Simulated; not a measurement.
**BaGe6: a trial structure relaxed**

Aim: relax BaGe6 from this start, CaB6 type (Pm-3m, No. 221), and see where it ends.

Method: DFT PBE, scalar-relativistic, plane waves, PAW.

## (1) The structure to begin with

The structure is cubic, space group Pm-3m (No. 221). Conventional cell: a = 5.447 Å, b = 5.447 Å, c = 5.447 Å, α = 90.00°, β = 90.00°, γ = 90.00°. Around Ba (site symmetry m-3m) lie 24 Ge at 4.00 Å. Ge (site symmetry 4mm) is surrounded by 5 Ge at 2.18 to 2.31 Å.

Coordinates:

```cif
data_structure
_symmetry_space_group_name_H-M 'Pm-3m'
_symmetry_Int_Tables_number 221
_cell_length_a 5.4474
_cell_length_b 5.4474
_cell_length_c 5.4474
_cell_angle_alpha 90.000
_cell_angle_beta 90.000
_cell_angle_gamma 90.000
_cell_volume 161.65
loop_
_atom_site_label
_atom_site_type_symbol
_atom_site_symmetry_multiplicity
_atom_site_Wyckoff_symbol
_atom_site_fract_x
_atom_site_fract_y
_atom_site_fract_z
_atom_site_occupancy
Ba1 Ba 1 a 0.00000 0.00000 0.00000 1
Ge1 Ge 6 f 0.50000 0.50000 0.20000 1
```

## (2) A first look at the start

input.yaml reads:

```yaml
crystal:
  lattice:
    - [5.4474119197, 0.0, 0.0]
    - [0.0, 5.4474119197, 0.0]
    - [0.0, 0.0, 5.4474119197]
  atoms:
    - { symbol: Ba, position: [0.0, 0.0, 0.0] }
    - { symbol: Ge, position: [0.5, 0.5, 0.2] }
    - { symbol: Ge, position: [0.5, 0.5, 0.8] }
    - { symbol: Ge, position: [0.2, 0.5, 0.5] }
    - { symbol: Ge, position: [0.8, 0.5, 0.5] }
    - { symbol: Ge, position: [0.5, 0.2, 0.5] }
    - { symbol: Ge, position: [0.5, 0.8, 0.5] }
basis:
  ecutwfc: 420
kpoints:
  mp_grid: { grid: [4, 4, 4] }
hamiltonian:
  xc: pbe
scf:
  occupations: { method: gaussian, width: 0.1 }
  lower_state_search: "off"
output:
  forces: true
  stress: true
  eigenvalues: true
```

Run with:

```sh
> dft run input.yaml --threads 1 --pin off --max-ram 2560MiB --backend cpu --events-out ev --progress --plain --runs-dir out
```

Standard output (excerpt; [...] marks lines left out):

```text
Warning: RAYON_NUM_THREADS=1 ignored (pool sized by the plan → 1); use --threads N
[...]
Pseudopotentials: kind: paw
Pseudopotential: Ba, paw, valence charge 10, recommended cutoff 420 eV (normal), Ba.paw
Pseudopotential: Ge, paw, valence charge 14, recommended cutoff 420 eV (normal), Ge.paw
Functional definition: PBE
[...]
Crystal: 7 atoms, lattice volume = 161.648 Å³
Basis set: ecut = 420 eV, 3119 PW (Γ), exchange–correlation on 80×80×80 points (8 copies of the dense FFT grid, shifted against one another)
Bands: 57, of which v1, the nominal top of the filled ones, is band 47 counted from 1 (46 counted from 0)
Symmetry: 48 space group operations
Space group: Pm-3m (ITA 221), of the structure as read, at distance tolerance 5.4e-5 Å
[...]
Free energy (F): -31710.480260 eV
[...]
E sigma→0 (E₀):  -31710.473088 eV
Entropy (-TS):   -0.014345 eV (-2.049 meV/atom)
Fermi energy:    10.873661 eV
[...]
--- Forces (eV/Å), atoms counted from 1 ---
  atom   1  Ba    -0.00000000     0.00000000     0.00000000
  atom   2  Ge     0.00000000    -0.00000000    -4.61525124
  atom   3  Ge     0.00000000    -0.00000000     4.61525124
  atom   4  Ge    -4.61525124    -0.00000000     0.00000000
  atom   5  Ge     4.61525124     0.00000000     0.00000000
  atom   6  Ge     0.00000000    -4.61525124    -0.00000000
  atom   7  Ge    -0.00000000     4.61525124    -0.00000000
[...]
--- Stress (GPa, compression-positive) ---
       31.360995      -0.000000       0.000000
       -0.000000      31.360995       0.000000
        0.000000       0.000000      31.360995
  P = ⅓ Tr σ = 31.3610 GPa (313.610 kbar)
--- Band table (eV; the first three rows and the last of 10) ---
[...]
```

It took 12 s on 1 thread of Arm Neoverse N1, shared host; peak memory 0.42 GiB.

From the probe: pressure 31.4 GPa, largest force 4.62 eV/Å, gap on this mesh none (metal). With stress or forces this large, a rough relaxation on a coarse mesh goes ahead of the careful one.

[end of part 1 of 3]
